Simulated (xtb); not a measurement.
# GFN1-xTB run of CH4ClGa (SMILES [CH3][GaH][Cl])

We compute a structure relaxation of CH4ClGa. 

Program for the calculation: xtb 6.7.1.

1 further run of the same task is left out (set aside as unsound or not needed).

### Step 1. The structure to begin with

CH4ClGa: 7 atoms, total charge 0, spin state singlet. As SMILES, `[CH3][GaH][Cl]`. All atoms were displaced at random from a relaxed shape. The run starts from this shape.

Bond lengths: C1–Ga2 1.856 Å, Ga2–Cl3 2.196 Å, C1–H4 1.167 Å, C1–H5 1.087 Å, C1–H6 1.087 Å, Ga2–H7 1.601 Å. Angles: C1–Ga2–Cl3 115.0°, C1–Ga2–H7 131.2°, Cl3–Ga2–H7 113.8°, Ga2–C1–H4 108.6°, Ga2–C1–H5 113.2°, Ga2–C1–H6 113.3°, H4–C1–H5 103.2°, H4–C1–H6 104.7°, H5–C1–H6 112.9°.

### Step 2. A structure relaxation at GFN1-xTB

Input file xcontrol:

```
$chrg 0
$spin 0
$opt
   hessian=old
$end
```

Input file input.xyz:

```xyz
7
CH4ClGa
C     -0.73496000     0.49294000    -0.18512000
Ga     0.80942000    -0.50455000     0.06612000
Cl     0.81009000    -1.77574000     1.85664000
H     -0.43573000     1.61212000    -0.32392000
H     -1.37666000     0.51517000     0.69150000
H     -1.27065000     0.23485000    -1.09560000
H      2.13797000    -0.63363000    -0.81801000
```

On the command line:

```console
xtb input.xyz --opt tight --gfn 1 -I xcontrol > input.out 2> xtb.err
```

What it wrote:

```text
* xtb version 6.7.1
[...]
          :  # basis functions                  32          :
[...]
          :  # electrons                        18          :
[...]
          :  Hamiltonian                  GFN1-xTB          :
[...]
          :  net charge                          0          :
          :  unpaired electrons                  0          :
[...]
   *** convergence criteria satisfied after 9 iterations ***
[...]
   *** GEOMETRY OPTIMIZATION CONVERGED AFTER 8 ITERATIONS ***
[...]
   *** convergence criteria satisfied after 3 iterations ***
[...]
         ::                     SUMMARY                     ::
         :::::::::::::::::::::::::::::::::::::::::::::::::::::
         :: total energy              -9.895813295435 Eh    ::
         :: gradient norm              0.000288437479 Eh/a0 ::
         :: HOMO-LUMO gap              6.315229068545 eV    ::
         ::.................................................::
         :: SCC energy                -9.961960381469 Eh    ::
         :: -> electrostatic           0.004687579121 Eh    ::
         :: repulsion energy           0.067871514259 Eh    ::
         :: dispersion energy         -0.001724428225 Eh    ::
         :: halogen bond corr.         0.000000000000 Eh    ::
         :: add. restraining           0.000000000000 Eh    ::
         :: total charge               0.000000000000 e     ::
         :::::::::::::::::::::::::::::::::::::::::::::::::::::
[...]
         9        2.0000           -0.4327329             -11.7753 (HOMO)
        10                         -0.2006525              -5.4600 (LUMO)
[...]
     #   Z sym  total        # sym  WBO       # sym  WBO       # sym  WBO
 ---------------------------------------------------------------------------
     1   6 C    3.955 --     2 Ga   0.954     5 H    0.949     4 H    0.947
                             6 H    0.945
     2  31 Ga   3.129 --     3 Cl   1.188     1 C    0.954     7 H    0.849
     3  17 Cl   1.306 --     2 Ga   1.188
     4   1 H    1.000 --     1 C    0.947
     5   1 H    1.000 --     1 C    0.949
     6   1 H    1.000 --     1 C    0.945
     7   1 H    0.995 --     2 Ga   0.849
 ---------------------------------------------------------------------------
[...]
          | TOTAL ENERGY               -9.895813295435 Eh   |
          | GRADIENT NORM               0.000288437479 Eh/α |
          | HOMO-LUMO GAP               6.315229068545 eV   |
           -------------------------------------------------
[...]
```

Standard error:

```text
normal termination of xtb
```

It also wrote xtbopt.xyz:

```text
7
 energy: -9.895813295435 gnorm: 0.000288437479 xtb: 6.7.1
C           -0.74131269438055        0.57222078617173       -0.19122208794478
Ga           0.89353830982322       -0.54973179325035        0.06495310413703
Cl           0.84155299177909       -1.78258996769394        1.84579888773929
H           -0.50374209486304        1.63269151656790       -0.32593390149545
H           -1.42022325440519        0.49731349866625        0.66424920023532
H           -1.30623566444367        0.26697094100234       -1.07897397037608
H            2.17590240649014       -0.69571498146393       -0.78726123229534
```

It took 0.2 s on 1 thread of Intel Xeon at 2.50GHz (Skylake/Cascade Lake), shared host.

Step by step:

```csv
step,energy from the first frame kept (eV)
0,0.0000
1,-0.2572
2,-0.2899
3,-0.2925
4,-0.2931
5,-0.2931
6,-0.2932
7,-0.2932
```

After the run. Bond lengths: C1–Ga2 1.999 Å, Ga2–Cl3 2.167 Å, C1–H4 1.095 Å, C1–H5 1.095 Å, C1–H6 1.096 Å, Ga2–H7 1.547 Å. Angles: C1–Ga2–Cl3 113.9°, C1–Ga2–H7 131.3°, Cl3–Ga2–H7 114.8°, Ga2–C1–H4 112.4°, Ga2–C1–H5 111.6°, Ga2–C1–H6 111.7°, H4–C1–H5 107.3°, H4–C1–H6 106.4°, H5–C1–H6 107.1°.

### Step 3. Summary of results

Level: GFN1-xTB.

| quantity | value |
| --- | --- |
| total energy at the end | -9.89581 Eh |
| dipole moment | 3.37 D |
| HOMO energy | -11.78 eV |
| LUMO energy | -5.46 eV |
| HOMO–LUMO gap | 6.32 eV |
| dispersion energy | -4.53 kJ/mol |

In words: At the final geometry: Bond lengths: C1–Ga2 1.999 Å, Ga2–Cl3 2.167 Å, C1–H4 1.095 Å, C1–H5 1.095 Å, C1–H6 1.096 Å, Ga2–H7 1.547 Å. Angles: C1–Ga2–Cl3 113.9°, C1–Ga2–H7 131.3°, Cl3–Ga2–H7 114.8°, Ga2–C1–H4 112.4°, Ga2–C1–H5 111.6°, Ga2–C1–H6 111.7°, H4–C1–H5 107.3°, H4–C1–H6 106.4°, H5–C1–H6 107.1°. The optimisation took 8 steps and changed the energy by -0.293 eV. Mulliken charges run from -0.23 on Cl3 to +0.38 on Ga2.
